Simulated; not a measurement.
# HfSeS4: what a guessed cell relaxes into, part 2 of 3

The task: take a trial cell of HfSeS4 to zero force and stress.

DFT PBE, scalar-relativistic, plane waves, PAW. Earlier steps stand in the parts before.

## Step 3: Coarse relaxation

File input.yaml:

```yaml
crystal:
  lattice:
    - [0.0, 4.15154242, 4.15154242]
    - [4.15154242, 0.0, 4.15154242]
    - [4.15154242, 4.15154242, 0.0]
  atoms:
    - { symbol: Hf, position: [0.0, 0.0, 0.0] }
    - { symbol: Se, position: [0.75, 0.75, 0.75] }
    - { symbol: S, position: [0.87465596, 0.37511468, 0.37511468] }
    - { symbol: S, position: [0.37511468, 0.37511468, 0.37511468] }
    - { symbol: S, position: [0.37511468, 0.87465596, 0.37511468] }
    - { symbol: S, position: [0.37511468, 0.37511468, 0.87465596] }
basis:
  ecutwfc: 420
kpoints:
  mp_grid: { grid: [4, 4, 4] }
hamiltonian:
  xc: pbe
scf:
  occupations: { method: gaussian, width: 0.1 }
  lower_state_search: "off"
output:
  forces: true
  stress: true
  eigenvalues: true
relax:
  adjacent_minimum: "off"
  f_tol: 0.04
  max_steps: 70
  cell: { stress_tol: 0.4 }
```

Started as:

```bash
$ dft run input.yaml --threads 1 --pin off --max-ram 2560MiB --backend cpu --events-out ev --progress --plain --runs-dir out
```

The program printed:

```text
Warning: RAYON_NUM_THREADS=1 ignored (pool sized by the plan → 1); use --threads N
Engine: dft, x86_64-unknown-linux-gnu
Pseudopotentials: kind: paw
Pseudopotential: Hf, paw, valence charge 26, recommended cutoff 420 eV (normal), Hf.paw
Pseudopotential: Se, paw, valence charge 16, recommended cutoff 420 eV (normal), Se.paw
Pseudopotential: S, paw, valence charge 6, recommended cutoff 420 eV (normal), S.paw
Functional definition: PBE
  parameter kappa = 0.804
  parameter beta = 0.06672455060314922
  exchange = pbe_x(kappa = kappa, mu = beta*pi^2/3)
  correlation = pbe_c(beta = beta)
Crystal: 6 atoms, lattice volume = 143.106 Å³
Basis set: ecut = 420 eV, 2741 PW (Γ), exchange–correlation on 80×80×80 points (8 copies of the dense FFT grid, shifted against one another)
Bands: 40, of which v1, the nominal top of the filled ones, is band 33 counted from 1 (32 counted from 0)
Symmetry: 24 space group operations
Space group: F-43m (ITA 216), of the structure as read, at distance tolerance 5.2e-5 Å
k-points: 8 of 64 (time reversal used)
Non-local potential: Hf, projectors of the file, l = 0: 3, l = 1: 2, l = 2: 2, l = 3: 3
Non-local potential: Se, projectors of the file, l = 0: 2, l = 1: 2, l = 2: 3, l = 3: 1
Non-local potential: S, projectors of the file, l = 0: 2, l = 1: 2, l = 2: 2
PAW form: soft (Blöchl's): semilocal exchange-correlation on the pseudo side does not see the compensation charge
PAW one-centre angular grid: Hf, 590 points (default); XC on 64 Gauss nodes
PAW one-centre angular grid: Se, 590 points (default); XC on 64 Gauss nodes
PAW one-centre angular grid: S, 110 points (default); XC on 64 Gauss nodes
Initial density: superposition of atomic densities (neutral atoms: chi_scale 0, normalization atom), corrected by the library's trained network
Initial wavefunctions: pseudopotential atomic-orbital guess
Functional: x = pbe(κ = 0.804, μ = 0.2195149727645171), c = pbe(β = 0.06672455060314922)
SCF iter   1: F=—  HF=-24793.073177 eV  |F-HF|=—  |Δ(HF+E_count)|=         —  Δρ=3.73e-3  dr2=3.36e-2  ethr=1.77e-3  ⟨swp⟩=5.1  Hψ=1024  notcnv=0
preconditioner: auto → Kerker (q_TF=auto, 2.398 Å⁻¹)  [metal: Δε(μ)=0.020 eV  Ē_g=9.038 eV  σ=0.100 eV  W_gap=0.11  n_scr=26 (ndim 8)  ℏωp=21.5 eV  f_vac=0.000  D(μ)=9.36/eV (n_scr^D=112)]
SCF iter   2: F=—  HF=-24793.072634 eV  |F-HF|=—  |Δ(HF+E_count)|=   5.43e-4  Δρ=2.08e-3  dr2=1.05e-2  ethr=5.10e-5  ⟨swp⟩=1.0  Hψ=384  notcnv=0
SCF iter   3: F=—  HF=-24793.071828 eV  |F-HF|=—  |Δ(HF+E_count)|=   8.07e-4  Δρ=3.95e-4  dr2=1.73e-4  ethr=1.58e-5  ⟨swp⟩=2.1  Hψ=493  notcnv=0
SCF iter   4: F=—  HF=-24793.071602 eV  |F-HF|=—  |Δ(HF+E_count)|=   2.26e-4  Δρ=2.14e-4  dr2=5.01e-5  ethr=2.63e-7  ⟨swp⟩=2.2  Hψ=572  notcnv=0
SCF iter   5: F=—  HF=-24793.071520 eV  |F-HF|=—  |Δ(HF+E_count)|=   8.23e-5  Δρ=5.65e-5  dr2=4.86e-6  ethr=7.59e-8  ⟨swp⟩=2.0  Hψ=485  notcnv=0
SCF iter   6: F=—  HF=-24793.071518 eV  |F-HF|=—  |Δ(HF+E_count)|=   2.00e-6  Δρ=1.97e-5  dr2=5.50e-7  ethr=7.37e-9  ⟨swp⟩=2.0  Hψ=552  notcnv=0
SCF iter   7: F=—  HF=-24793.071518 eV  |F-HF|=—  |Δ(HF+E_count)|=   1.74e-7  Δρ=5.97e-6  dr2=1.14e-7  ethr=1.52e-10  ⟨swp⟩=7.1  Hψ=1353  notcnv=0
SCF iter   8: F=-24793.071518 eV  HF=-24793.071518 eV  |F-HF|=1.92e-8  |Δ(HF+E_count)|=   3.99e-8  Δρ=2.77e-6  dr2=1.11e-8  ethr=1.52e-10  ⟨swp⟩=4.0  Hψ=1002  notcnv=0
SCF 1 converged in 8 iterations: F = -24793.071518 eV  dr2 = 1.11e-8
relax step   1: F+E_penalty+E_count = -24793.07151804 eV  Δ(F+E_penalty+E_count) = +0.000e0 eV  max|allowed force component| = 1.118e-1 eV/Å  Δτ_max = 0.0000 Å  P = -14.705 GPa  Ω = 143.106 Å³  (8 SCF iters, dr2 threshold 1.00e-7 eV, accepted)
Crystal: 6 atoms, lattice volume = 123.181 Å³
Basis set: ecut = 420 eV, 2421 PW (Γ), exchange–correlation on 80×80×80 points (8 copies of the dense FFT grid, shifted against one another)
Initial density: handed on by an earlier stage of this run
Initial wavefunctions: those handed on with the density
iter 1 solved again at ethr=2.90e-3 eV; its pass at ethr=3.10e-3 eV (dr2=1.91e0 eV) is discarded
SCF iter   1: F=—  HF=-24794.985743 eV  |F-HF|=—  |Δ(HF+E_count)|=         —  Δρ=2.09e-2  dr2=1.96e0  ethr=2.90e-3  ⟨swp⟩=1.0  Hψ=1690  notcnv=0
preconditioner: auto → Resta (q_TF=auto, 2.459 Å⁻¹)  ε∞=6.9  [insulator: Δε(μ)=0.113 eV  Ē_g=9.561 eV  σ=0.100 eV  W_gap=0.57  n_scr=26 (ndim 8)  ℏωp=23.2 eV  f_vac=0.000  D(μ)=5.62/eV (n_scr^D=58)  ε∞_Penn≈6.9]
SCF iter   2: F=—  HF=-24794.810253 eV  |F-HF|=—  |Δ(HF+E_count)|=   1.75e-1  Δρ=1.03e-2  dr2=4.60e-1  ethr=2.90e-3  ⟨swp⟩=1.1  Hψ=321  notcnv=0
SCF iter   3: F=—  HF=-24794.751689 eV  |F-HF|=—  |Δ(HF+E_count)|=   5.86e-2  Δρ=2.33e-3  dr2=1.92e-2  ethr=6.98e-4  ⟨swp⟩=2.0  Hψ=494  notcnv=0  defer=1
SCF iter   4: F=—  HF=-24794.746952 eV  |F-HF|=—  |Δ(HF+E_count)|=   4.74e-3  Δρ=1.30e-3  dr2=3.20e-3  ethr=2.90e-5  ⟨swp⟩=2.0  Hψ=525  notcnv=0  defer=2
SCF iter   5: F=—  HF=-24794.747482 eV  |F-HF|=—  |Δ(HF+E_count)|=   5.30e-4  Δρ=3.47e-4  dr2=4.09e-4  ethr=4.84e-6  ⟨swp⟩=2.8  Hψ=592  notcnv=0  defer=2
SCF iter   6: F=—  HF=-24794.747470 eV  |F-HF|=—  |Δ(HF+E_count)|=   1.21e-5  Δρ=1.53e-4  dr2=9.97e-5  ethr=6.19e-7  ⟨swp⟩=2.1  Hψ=488  notcnv=0  defer=3
SCF iter   7: F=—  HF=-24794.747458 eV  |F-HF|=—  |Δ(HF+E_count)|=   1.20e-5  Δρ=4.76e-5  dr2=8.68e-6  ethr=1.51e-7  ⟨swp⟩=2.0  Hψ=329  notcnv=0  defer=3
SCF iter   8: F=-24794.747457 eV  HF=-24794.747457 eV  |F-HF|=2.73e-8  |Δ(HF+E_count)|=   1.05e-6  Δρ=7.53e-6  dr2=8.67e-8  ethr=9.09e-10  ⟨swp⟩=5.1  Hψ=1329  notcnv=0
SCF 2 converged in 8 iterations: F = -24794.747457 eV  dr2 = 8.67e-8
relax step   2: F+E_penalty+E_count = -24794.74745670 eV  Δ(F+E_penalty+E_count) = -1.676e0 eV  max|allowed force component| = 9.682e-2 eV/Å  Δτ_max = 0.0139 Å  P = -11.296 GPa  Ω = 123.181 Å³  energy of the carried Pulay correction = +1.070e-3 eV  (8 SCF iters, dr2 threshold 6.00e-7 eV, accepted)
Crystal: 6 atoms, lattice volume = 105.197 Å³
Basis set: ecut = 420 eV, 2085 PW (Γ), exchange–correlation on 80×80×80 points (8 copies of the dense FFT grid, shifted against one another)
iter 1 solved again at ethr=2.64e-3 eV; its pass at ethr=3.10e-3 eV (dr2=1.74e0 eV) is discarded
SCF iter   1: F=—  HF=-24795.845128 eV  |F-HF|=—  |Δ(HF+E_count)|=         —  Δρ=2.21e-2  dr2=1.77e0  ethr=2.64e-3  ⟨swp⟩=1.0  Hψ=1575  notcnv=0
preconditioner: auto → Resta (q_TF=auto, 2.524 Å⁻¹)  ε∞=7.1  [insulator: Δε(μ)=0.177 eV  Ē_g=10.168 eV  σ=0.100 eV  W_gap=0.65  n_scr=26 (ndim 8)  ℏωp=25.1 eV  f_vac=0.000  D(μ)=3.18/eV (n_scr^D=14)  ε∞_Penn≈7.1]
SCF iter   2: F=—  HF=-24795.656516 eV  |F-HF|=—  |Δ(HF+E_count)|=   1.89e-1  Δρ=1.13e-2  dr2=4.54e-1  ethr=2.64e-3  ⟨swp⟩=1.9  Hψ=338  notcnv=0
preconditioner: auto → Kerker (q_TF=auto, 2.524 Å⁻¹)  [metal: Δε(μ)=0.124 eV  Ē_g=10.135 eV  σ=0.100 eV  W_gap=0.49  n_scr=26 (ndim 8)  ℏωp=25.1 eV  f_vac=0.000  D(μ)=3.32/eV (n_scr^D=26)]
SCF iter   3: F=—  HF=-24795.589052 eV  |F-HF|=—  |Δ(HF+E_count)|=   6.75e-2  Δρ=2.72e-3  dr2=2.16e-2  ethr=6.88e-4  ⟨swp⟩=2.1  Hψ=529  notcnv=0  defer=2
SCF iter   4: F=—  HF=-24795.579834 eV  |F-HF|=—  |Δ(HF+E_count)|=   9.22e-3  Δρ=1.51e-3  dr2=3.71e-3  ethr=3.27e-5  ⟨swp⟩=2.0  Hψ=560  notcnv=0  defer=2
SCF iter   5: F=—  HF=-24795.580210 eV  |F-HF|=—  |Δ(HF+E_count)|=   3.76e-4  Δρ=6.22e-4  dr2=1.31e-3  ethr=5.62e-6  ⟨swp⟩=2.0  Hψ=575  notcnv=0  defer=2
SCF iter   6: F=—  HF=-24795.579997 eV  |F-HF|=—  |Δ(HF+E_count)|=   2.13e-4  Δρ=2.21e-4  dr2=1.65e-4  ethr=1.99e-6  ⟨swp⟩=2.2  Hψ=396  notcnv=0  defer=2
SCF iter   7: F=—  HF=-24795.579996 eV  |F-HF|=—  |Δ(HF+E_count)|=   1.08e-6  Δρ=5.97e-5  dr2=9.35e-6  ethr=2.50e-7  ⟨swp⟩=2.0  Hψ=502  notcnv=0  defer=2
SCF iter   8: F=-24795.579995 eV  HF=-24795.579995 eV  |F-HF|=9.54e-8  |Δ(HF+E_count)|=   9.86e-7  Δρ=8.92e-6  dr2=1.29e-7  ethr=9.09e-10  ⟨swp⟩=4.2  Hψ=1357  notcnv=0
SCF 3 converged in 8 iterations: F = -24795.579995 eV  dr2 = 1.29e-7
relax step   3: F+E_penalty+E_count = -24795.57999476 eV  Δ(F+E_penalty+E_count) = -8.325e-1 eV  max|allowed force component| = 4.662e-2 eV/Å  Δτ_max = 0.0229 Å  P = -1.960 GPa  Ω = 105.197 Å³  energy of the carried Pulay correction = +2.183e-3 eV  (8 SCF iters, dr2 threshold 6.00e-7 eV, accepted)
Crystal: 6 atoms, lattice volume = 101.997 Å³
Basis set: ecut = 420 eV, 1989 PW (Γ), exchange–correlation on 80×80×80 points (8 copies of the dense FFT grid, shifted against one another)
iter 1 solved again at ethr=8.73e-5 eV; its pass at ethr=3.10e-3 eV (dr2=5.76e-2 eV) is discarded
SCF iter   1: F=—  HF=-24795.604398 eV  |F-HF|=—  |Δ(HF+E_count)|=         —  Δρ=4.06e-3  dr2=5.73e-2  ethr=8.73e-5  ⟨swp⟩=1.0  Hψ=1461  notcnv=0
preconditioner: auto → Kerker (q_TF=auto, 2.537 Å⁻¹)  [metal: Δε(μ)=0.091 eV  Ē_g=10.285 eV  σ=0.100 eV  W_gap=0.46  n_scr=26 (ndim 8)  ℏωp=25.5 eV  f_vac=0.000  D(μ)=3.65/eV (n_scr^D=26)]
SCF iter   2: F=—  HF=-24795.595701 eV  |F-HF|=—  |Δ(HF+E_count)|=   8.70e-3  Δρ=1.31e-3  dr2=4.88e-3  ethr=8.68e-5  ⟨swp⟩=2.0  Hψ=337  notcnv=0
SCF iter   3: F=—  HF=-24795.594530 eV  |F-HF|=—  |Δ(HF+E_count)|=   1.17e-3  Δρ=6.26e-4  dr2=9.23e-4  ethr=7.39e-6  ⟨swp⟩=2.1  Hψ=492  notcnv=0
SCF iter   4: F=—  HF=-24795.594282 eV  |F-HF|=—  |Δ(HF+E_count)|=   2.48e-4  Δρ=3.95e-4  dr2=1.86e-4  ethr=1.40e-6  ⟨swp⟩=2.0  Hψ=575  notcnv=0
SCF iter   5: F=—  HF=-24795.594276 eV  |F-HF|=—  |Δ(HF+E_count)|=   6.17e-6  Δρ=8.62e-5  dr2=9.24e-6  ethr=2.82e-7  ⟨swp⟩=2.0  Hψ=574  notcnv=0
SCF iter   6: F=—  HF=-24795.594272 eV  |F-HF|=—  |Δ(HF+E_count)|=   3.80e-6  Δρ=4.20e-5  dr2=1.97e-6  ethr=1.40e-8  ⟨swp⟩=2.0  Hψ=571  notcnv=0
SCF iter   7: F=—  HF=-24795.594272 eV  |F-HF|=—  |Δ(HF+E_count)|=   2.02e-8  Δρ=1.72e-5  dr2=4.48e-7  ethr=9.09e-10  ⟨swp⟩=5.1  Hψ=1314  notcnv=0
SCF iter   8: F=-24795.594272 eV  HF=-24795.594272 eV  |F-HF|=8.13e-9  |Δ(HF+E_count)|=   4.97e-8  Δρ=4.14e-6  dr2=2.04e-8  ethr=6.78e-10  ⟨swp⟩=4.6  Hψ=1019  notcnv=0
SCF 4 converged in 8 iterations: F = -24795.594272 eV  dr2 = 2.04e-8
relax step   4: F+E_penalty+E_count = -24795.59427186 eV  Δ(F+E_penalty+E_count) = -1.428e-2 eV  max|allowed force component| = 2.074e-2 eV/Å  Δτ_max = 0.0127 Å  P = +0.746 GPa  Ω = 101.997 Å³  energy of the carried Pulay correction = +2.398e-3 eV  (8 SCF iters, dr2 threshold 6.00e-7 eV, accepted)
Crystal: 6 atoms, lattice volume = 102.861 Å³
iter 1 solved again at ethr=6.90e-6 eV; its pass at ethr=3.10e-3 eV (dr2=4.56e-3 eV) is discarded
SCF iter   1: F=—  HF=-24795.597110 eV  |F-HF|=—  |Δ(HF+E_count)|=         —  Δρ=1.10e-3  dr2=4.27e-3  ethr=6.90e-6  ⟨swp⟩=2.0  Hψ=1191  notcnv=0
preconditioner: auto → Kerker (q_TF=auto, 2.534 Å⁻¹)  [metal: Δε(μ)=0.086 eV  Ē_g=10.246 eV  σ=0.100 eV  W_gap=0.45  n_scr=26 (ndim 8)  ℏωp=25.4 eV  f_vac=0.000  D(μ)=3.73/eV (n_scr^D=26)]
SCF iter   2: F=—  HF=-24795.596458 eV  |F-HF|=—  |Δ(HF+E_count)|=   6.52e-4  Δρ=3.75e-4  dr2=4.21e-4  ethr=6.47e-6  ⟨swp⟩=2.0  Hψ=338  notcnv=0
SCF iter   3: F=—  HF=-24795.596367 eV  |F-HF|=—  |Δ(HF+E_count)|=   9.07e-5  Δρ=1.70e-4  dr2=6.60e-5  ethr=6.38e-7  ⟨swp⟩=2.0  Hψ=479  notcnv=0
SCF iter   4: F=—  HF=-24795.596347 eV  |F-HF|=—  |Δ(HF+E_count)|=   1.94e-5  Δρ=1.11e-4  dr2=1.44e-5  ethr=1.00e-7  ⟨swp⟩=2.0  Hψ=575  notcnv=0
SCF iter   5: F=—  HF=-24795.596346 eV  |F-HF|=—  |Δ(HF+E_count)|=   1.08e-6  Δρ=2.37e-5  dr2=8.69e-7  ethr=2.19e-8  ⟨swp⟩=2.0  Hψ=574  notcnv=0
SCF iter   6: F=-24795.596346 eV  HF=-24795.596346 eV  |F-HF|=1.22e-7  |Δ(HF+E_count)|=   2.97e-7  Δρ=1.18e-5  dr2=1.61e-7  ethr=9.09e-10  ⟨swp⟩=5.1  Hψ=1254  notcnv=0
SCF 5 converged in 6 iterations: F = -24795.596346 eV  dr2 = 1.61e-7
relax step   5: F+E_penalty+E_count = -24795.59634598 eV  Δ(F+E_penalty+E_count) = -2.074e-3 eV  max|allowed force component| = 1.776e-3 eV/Å  Δτ_max = 0.0038 Å  P = -0.031 GPa  Ω = 102.861 Å³  energy of the carried Pulay correction = +2.340e-3 eV  (6 SCF iters, dr2 threshold 6.00e-7 eV, accepted)
Basis set: ecut = 420 eV, 1989 PW (Γ), exchange–correlation on 72×72×72 points (8 copies of the dense FFT grid, shifted against one another)
Initial wavefunctions: pseudopotential atomic-orbital guess (no wavefunctions were taken with the density)
iter 1 solved again at ethr=1.81e-7 eV; its pass at ethr=3.10e-3 eV (dr2=1.19e-4 eV) is discarded
SCF iter   1: F=—  HF=-24795.594191 eV  |F-HF|=—  |Δ(HF+E_count)|=         —  Δρ=1.25e-4  dr2=1.56e-6  ethr=1.81e-7  ⟨swp⟩=3.0  Hψ=1877  notcnv=0
preconditioner: auto → Kerker (q_TF=auto, 2.534 Å⁻¹)  [metal: Δε(μ)=0.085 eV  Ē_g=10.247 eV  σ=0.100 eV  W_gap=0.44  n_scr=26 (ndim 8)  ℏωp=25.4 eV  f_vac=0.000  D(μ)=3.72/eV (n_scr^D=26)]
SCF iter   2: F=—  HF=-24795.594249 eV  |F-HF|=—  |Δ(HF+E_count)|=   5.79e-5  Δρ=9.68e-5  dr2=5.93e-6  ethr=2.36e-9  ⟨swp⟩=3.0  Hψ=625  notcnv=0
SCF iter   3: F=—  HF=-24795.594249 eV  |F-HF|=—  |Δ(HF+E_count)|=   1.82e-7  Δρ=4.88e-5  dr2=7.32e-7  ethr=2.36e-9  ⟨swp⟩=2.0  Hψ=575  notcnv=0
SCF iter   4: F=—  HF=-24795.594249 eV  |F-HF|=—  |Δ(HF+E_count)|=   4.72e-7  Δρ=1.77e-5  dr2=1.33e-7  ethr=1.11e-9  ⟨swp⟩=2.0  Hψ=486  notcnv=0
SCF iter   5: F=—  HF=-24795.594250 eV  |F-HF|=—  |Δ(HF+E_count)|=   3.60e-8  Δρ=4.08e-6  dr2=8.65e-9  ethr=2.01e-10  ⟨swp⟩=2.0  Hψ=577  notcnv=0
SCF iter   6: F=-24795.594250 eV  HF=-24795.594250 eV  |F-HF|=2.62e-10  |Δ(HF+E_count)|=   3.89e-9  Δρ=1.40e-6  dr2=1.38e-9  ethr=5.82e-12  ⟨swp⟩=4.0  Hψ=1109  notcnv=0
SCF 6 converged in 6 iterations: F = -24795.594250 eV  dr2 = 1.38e-9
relax step   6: F+E_penalty+E_count = -24795.59424952 eV  Δ(F+E_penalty+E_count) = +2.096e-3 eV  max|allowed force component| = 1.797e-3 eV/Å  Δτ_max = 0.0000 Å  P = -0.032 GPa  Ω = 102.861 Å³  stress off target by 3.17e-2 GPa  SCF on the basis re-selected at this cell (its energy is not comparable with the rows above)  (6 SCF iters)
basis re-selected at this cell: Δ(F+E_penalty+E_count) = +2.096e-3 eV, ΔP = -0.001 GPa vs the last step (what re-selecting the basis moved, of the pressure what is left beyond the Pulay correction that the steps carried, after the strain that the cell walked since its last selection, with what the two solves' SCF thresholds leave and, on support functions, any second-order correction that the steps lacked; it is no measure of the basis error at this ecutwfc). The dense FFT grid was sized anew with the basis: this SCF ran on 36×36×36 points, the steps before it on 40×40×40, so part of this shift can come from that change (see relax.cell in the input reference). This SCF's stress stands 3.17e-2 GPa from its target on what of the cell is left free (relax.cell.stress_tol is 4.00e-1 GPa) and its largest allowed force component is 1.80e-3 eV/Å (relax.f_tol is 4.00e-2 eV/Å): within both
SCF converged after 6 iterations
Free energy (F): -24795.594250 eV
Harris-Foulkes:  -24795.594250 eV  (|F-HF|=2.62e-10)
Internal energy: -24795.575636 eV  (E = F + TS)
E sigma→0 (E₀):  -24795.584943 eV
Entropy (-TS):   -0.018613 eV (-3.102 meV/atom)
Fermi energy:    12.606188 eV
--- Per-component energies (eV) ---
  E_band       = -366.948996
  E_kinetic    = 956.843472
  E_local      = -8907.325203  (includes V_loc(G=0)·N_el)
  E_nonlocal   = -1723.357826
  E_hartree    = 4192.123482
  E_xc         = -788.574924
  E_vxc        = -709.362619  (∫ρ·V_xc dr)
  E_paw        = -11235.243658  (= ΣΔE_a)
  E_vpaw       = 1632.006480  (= ΣTr[D̂ρ^β])
  E_aug_tail   = -0.000601  (compensation charges beyond the density's cutoff)
  E_ewald      = -7290.040378
  E_smearing   = -0.018613  (= −TS)
  E_closure    = -0.000000  (closes the sum)
  Σ components = -24795.594250   (vs F -24795.594250, Δ=0.00e0)
--- Forces (eV/Å), atoms counted from 1 ---
  atom   1  Hf    -0.00000000     0.00000000     0.00000000
  atom   2  Se    -0.00000000     0.00000000     0.00000000
  atom   3  S      0.00179735    -0.00179735    -0.00179735
  atom   4  S      0.00179735     0.00179735     0.00179735
  atom   5  S     -0.00179735     0.00179735    -0.00179735
  atom   6  S     -0.00179735    -0.00179735     0.00179735
  max |Σ_I F_I| component: 9.67e-17 eV/Å
--- Stress (GPa, compression-positive) ---
       -0.031672       0.000000       0.000000
        0.000000      -0.031672      -0.000000
        0.000000      -0.000000      -0.031672
  P = ⅓ Tr σ = -0.0317 GPa (-0.317 kbar)
--- Band table (eV; the first three rows and the last of 8) ---
  k-point 0: bands = ["-51.1138", "-34.7597", "-34.7597", "-34.7594", "-34.7594", "-34.7594", "-19.6333", "-19.6333", "-19.6333", "-4.2317", "-1.1151", "-1.1151", "-1.1151", "-1.1101", "-1.1051", "-1.1051", "-1.1051", "0.7480", "0.7480", "0.7480", "0.7482", "3.9878", "5.9924", "5.9924", "5.9924", "7.5788", "7.5788", "10.6189", "10.6189", "10.6189", "13.2774", "13.8463", "13.8463", "13.8463", "14.8518", "14.8518", "14.8518", "15.2924", "15.2924", "15.2924"]
  k-point 1: bands = ["-51.1138", "-34.7597", "-34.7597", "-34.7594", "-34.7594", "-34.7594", "-19.6352", "-19.6335", "-19.6335", "-3.8646", "-1.1226", "-1.1129", "-1.1129", "-1.1082", "-1.1061", "-1.1061", "-1.1050", "-0.5865", "0.6535", "0.6535", "0.7884", "4.8627", "6.2896", "6.2896", "7.1003", "7.8056", "7.8056", "9.9961", "10.9072", "10.9072", "12.4685", "12.4685", "12.9797", "13.8855", "14.3802", "14.4969", "14.4969", "15.2351", "15.2351", "15.8741"]
  k-point 2: bands = ["-51.1138", "-34.7597", "-34.7597", "-34.7594", "-34.7594", "-34.7594", "-19.6371", "-19.6338", "-19.6338", "-3.2247", "-1.7873", "-1.1103", "-1.1103", "-1.1091", "-1.1073", "-1.1073", "-1.1050", "-1.1030", "0.5649", "0.5649", "0.7057", "5.2626", "6.4911", "6.4911", "8.6730", "8.6730", "9.1618", "9.6774", "9.8601", "9.8601", "11.5963", "12.5449", "12.5449", "13.7325", "13.9256", "14.0955", "14.0955", "15.0675", "15.0675", "15.1700"]
  k-point 7: bands = ["-51.1138", "-34.7597", "-34.7597", "-34.7594", "-34.7594", "-34.7594", "-19.6360", "-19.6356", "-19.6347", "-2.5685", "-2.1231", "-1.1109", "-1.1097", "-1.1094", "-1.1088", "-1.1080", "-1.1061", "-1.1029", "-0.5534", "0.2617", "1.1478", "6.4566", "6.6398", "6.7932", "8.6832", "9.0073", "9.2513", "9.4276", "9.5917", "10.7172", "11.8972", "12.1744", "12.6303", "12.8949", "13.1188", "13.1454", "14.2707", "14.6393", "14.8238", "14.8916"]
--- Relaxed structure (5 steps of the walk, 5 accepted, 1 SCFs on fresh bases) ---
  F+E_penalty+E_count = -24795.59424952 eV   max|allowed force component| = 1.797e-3 eV/Å   (the final SCF, on the basis selected at the relaxed cell)
  cell:  # Å, volume = 102.8612 Å³
    - [-1.0033902145403614e-32, 3.718836974045578, 3.718836974045578]
    - [3.718836974045578, -7.855630601340748e-33, 3.718836974045578]
    - [3.718836974045578, 3.718836974045578, -1.6241498354854693e-32]
  atoms:
    - { symbol: Hf, position: [-4.439660026948135e-19, 2.176303934778494e-19, 2.8727211939076095e-19] }
    - { symbol: Se, position: [0.75, 0.75, 0.75] }
    - { symbol: S, position: [0.8804803663121517, 0.37317321122928276, 0.3731732112292828] }
    - { symbol: S, position: [0.37317321122928276, 0.37317321122928276, 0.37317321122928276] }
    - { symbol: S, position: [0.37317321122928276, 0.8804803663121517, 0.3731732112292828] }
    - { symbol: S, position: [0.37317321122928276, 0.37317321122928276, 0.8804803663121517] }
```

Wall time 32 s (1 thread of Intel Xeon Platinum 8375C at 2.90GHz (Ice Lake), shared host); peak memory 0.46 GiB.

Step by step:

```
step  E - E(step 1) (eV/cell)  largest force component (eV/Å)  pressure (GPa)  volume (Å³)
   1                   0.0000                          0.1118          -14.70       143.11
   2                  -1.6759                          0.0968          -11.30       123.18
   3                  -2.5085                          0.0466           -1.96       105.20
   4                  -2.5228                          0.0207            0.75       102.00
   5                  -2.5248                          0.0018           -0.03       102.86
   6                  -2.5227                          0.0018           -0.03       102.86
```

Step 1 is the start. Step 6 repeats the geometry before it on a plane-wave basis chosen anew for that cell, so its energy need not be comparable with the rows above.

Lengths and angles in the start's conventional setting:

|  | before | after | change |
| --- | --- | --- | --- |
| a (Å) | 8.303 | 7.438 | -10.4 % |
| b (Å) | 8.303 | 7.438 | -10.4 % |
| c (Å) | 8.303 | 7.438 | -10.4 % |
| volume (Å³/atom) | 23.85 | 17.14 | -28.1 % |
| shortest distance (Å) | 2.933 | 2.591 | -11.7 % |
| space group (0.01 Å) | F-43m | F-43m | same |

Forces and stress were held to the start's 24 operations: a distortion of lower symmetry was not tested.

(Part 2 of 3 ends here.)
